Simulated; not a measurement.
**C: what a guessed cell relaxes into**

The task: take a trial cell of C to zero force and stress.

Program: an electronic-structure code. Level of theory: DFT PBE, scalar-relativistic, plane waves, PAW. These are calculated values, not measurements.

### Step 1. Starting point

The structure is tetragonal, space group I4/mcm (No. 140). The conventional cell has a = 4.363 Å, b = 4.363 Å, c = 3.939 Å, α = 90.00°, β = 90.00°, γ = 90.00°. C (site symmetry m2m) is surrounded by 2 C at 1.54 Å. C (site symmetry 4/m) has 4 C at 1.54 Å as nearest neighbours.

Structure file:

```cif
data_structure
_symmetry_space_group_name_H-M 'I4/mcm'
_symmetry_Int_Tables_number 140
_cell_length_a 4.3633
_cell_length_b 4.3633
_cell_length_c 3.9386
_cell_angle_alpha 90.000
_cell_angle_beta 90.000
_cell_angle_gamma 90.000
_cell_volume 74.99
loop_
_atom_site_label
_atom_site_type_symbol
_atom_site_symmetry_multiplicity
_atom_site_Wyckoff_symbol
_atom_site_fract_x
_atom_site_fract_y
_atom_site_fract_z
_atom_site_occupancy
C1 C 8 h 0.75826 0.25826 0.50000 1
C2 C 4 c 0.00000 0.00000 0.00000 1
```

A structure generator made this guess: random cell by space group and Wyckoff sites (I4/mcm, No. 140). Its size is a rough estimate.

### Step 2. The guess as it stands, on a coarse mesh

input.yaml

```yaml
crystal:
  lattice:
    - [-2.18166441, 2.18166441, 1.96928767]
    - [2.18166441, -2.18166441, 1.96928767]
    - [2.18166441, 2.18166441, -1.96928767]
  atoms:
    - { symbol: C, position: [0.75826085, 0.25826085, 0.0165217] }
    - { symbol: C, position: [0.24173915, 0.74173915, 0.9834783] }
    - { symbol: C, position: [0.25826085, 0.24173915, 0.5] }
    - { symbol: C, position: [0.74173915, 0.75826085, 0.5] }
    - { symbol: C, position: [0.0, 0.0, 0.0] }
    - { symbol: C, position: [0.5, 0.5, 0.0] }
basis:
  ecutwfc: 420
kpoints:
  mp_grid: { grid: [6, 6, 6] }
hamiltonian:
  xc: pbe
scf:
  occupations: { method: gaussian, width: 0.1 }
  lower_state_search: "off"
output:
  forces: true
  stress: true
  eigenvalues: true
```

On the command line:

```
> dft run input.yaml --threads 1 --pin off --max-ram 2560MiB --backend cpu --events-out ev --progress --plain --runs-dir out
```

Output, shortened:

```text
Warning: RAYON_NUM_THREADS=1 ignored (pool sized by the plan → 1); use --threads N
[...]
Pseudopotentials: kind: paw
Pseudopotential: C, paw, valence charge 4, recommended cutoff 420 eV (normal), C.paw
Functional definition: PBE
[...]
Crystal: 6 atoms, lattice volume = 37.493 Å³
Basis set: ecut = 420 eV, 711 PW (Γ), exchange–correlation on 50×50×50 points (8 copies of the dense FFT grid, shifted against one another)
Bands: 18, of which v1, the nominal top of the filled ones, is band 12 counted from 1 (11 counted from 0)
Symmetry: 16 space group operations
Space group: I4/mcm (ITA 140), of the structure as read, at distance tolerance 3.3e-5 Å
k-points: 30 of 216
[...]
--- Forces (eV/Å), atoms counted from 1 ---
  atom   1  C     -0.20617048    -0.20617048     0.00000000
  atom   2  C      0.20617048     0.20617048     0.00000000
  atom   3  C      0.20617048    -0.20617048     0.00000000
  atom   4  C     -0.20617048     0.20617048     0.00000000
  atom   5  C     -0.00000000     0.00000000     0.00000000
  atom   6  C     -0.00000000    -0.00000000     0.00000000
[...]
--- Stress (GPa, compression-positive) ---
       48.658520       0.000000       0.000000
        0.000000      48.658520       0.000000
        0.000000       0.000000     -26.620722
  P = ⅓ Tr σ = 23.5654 GPa (235.654 kbar)
--- Band table (eV; the first three rows and the last of 30) ---
  k-point 0: bands = ["-9.3615", "-0.5909", "1.0958", "1.0958", "2.1045", "2.1045", "3.5786", "5.1812", "6.3567", "6.3567", "8.4476", "9.2296", "13.5166", "13.5166", "15.8889", "16.8193", "19.5749", "19.5952"]
[...]
```

It took 2.2 s on 1 thread of Arm Neoverse N1, shared host; peak memory 0.27 GiB.

From the probe: pressure 23.6 GPa, largest force 0.29 eV/Å, gap on this mesh none (metal). A guess like this is first relaxed loosely on the coarse mesh.

### Step 3. Spin check on a coarse mesh

input.yaml

```yaml
crystal:
  lattice:
    - [-2.18166441, 2.18166441, 1.96928767]
    - [2.18166441, -2.18166441, 1.96928767]
    - [2.18166441, 2.18166441, -1.96928767]
  atoms:
    - { symbol: C, position: [0.75826085, 0.25826085, 0.0165217], spin: 1.0 }
    - { symbol: C, position: [0.24173915, 0.74173915, 0.9834783], spin: 1.0 }
    - { symbol: C, position: [0.25826085, 0.24173915, 0.5], spin: 1.0 }
    - { symbol: C, position: [0.74173915, 0.75826085, 0.5], spin: 1.0 }
    - { symbol: C, position: [0.0, 0.0, 0.0], spin: 1.0 }
    - { symbol: C, position: [0.5, 0.5, 0.0], spin: 1.0 }
basis:
  ecutwfc: 420
kpoints:
  mp_grid: { grid: [6, 6, 6] }
hamiltonian:
  xc: pbe
scf:
  occupations: { method: gaussian, width: 0.1 }
  lower_state_search: "off"
output:
  forces: true
  stress: true
  eigenvalues: true
  populations: true
magnetization:
  spin_polarized: true
```

On the command line:

```
> dft run input.yaml --threads 1 --pin off --max-ram 2560MiB --backend cpu --events-out ev --progress --plain --runs-dir out
```

Output, shortened:

```text
[...]
SCF converged after 16 iterations
Magnetization: -0.0000 μB (12.0000 up, 12.0000 down)
Absolute magnetization: 0.0000 μB (∫|ρ↑−ρ↓|, with the PAW one-centre terms)
Spin contamination: 0.0000 ħ² per cell (⟨S²⟩ above its minimum at these occupations)
[...]
--- Löwdin populations: 6 sites ---
  site symbol       q [e]    m [muB]
     0      C      3.9839    -0.0000
     1      C      3.9839    -0.0000
     2      C      3.9839    -0.0000
     3      C      3.9839    -0.0000
     4      C      3.9405    -0.0000
     5      C      3.9405    -0.0000
  spilling = 0.007635 (of n_electrons = 24.000000)
```

Wall time 9.8 s (1 thread of Arm Neoverse N1, shared host); peak memory 0.29 GiB.

Site by site:

```
atom  Löwdin electrons
  C1              3.98
  C2              3.98
  C3              3.98
  C4              3.98
  C5              3.94
  C6              3.94
```

The Löwdin counts miss 0.18 of the 24 electrons, which the atomic orbitals do not span, so they are no charges.

The same cell is solved with trial moments on C. The largest site moment that stays is 0.00 μB and the cell's total 0.00 μB. The workflow keeps spin only above 0.25 μB on a site, so the next run goes without spin.

[end of part 1 of 3]
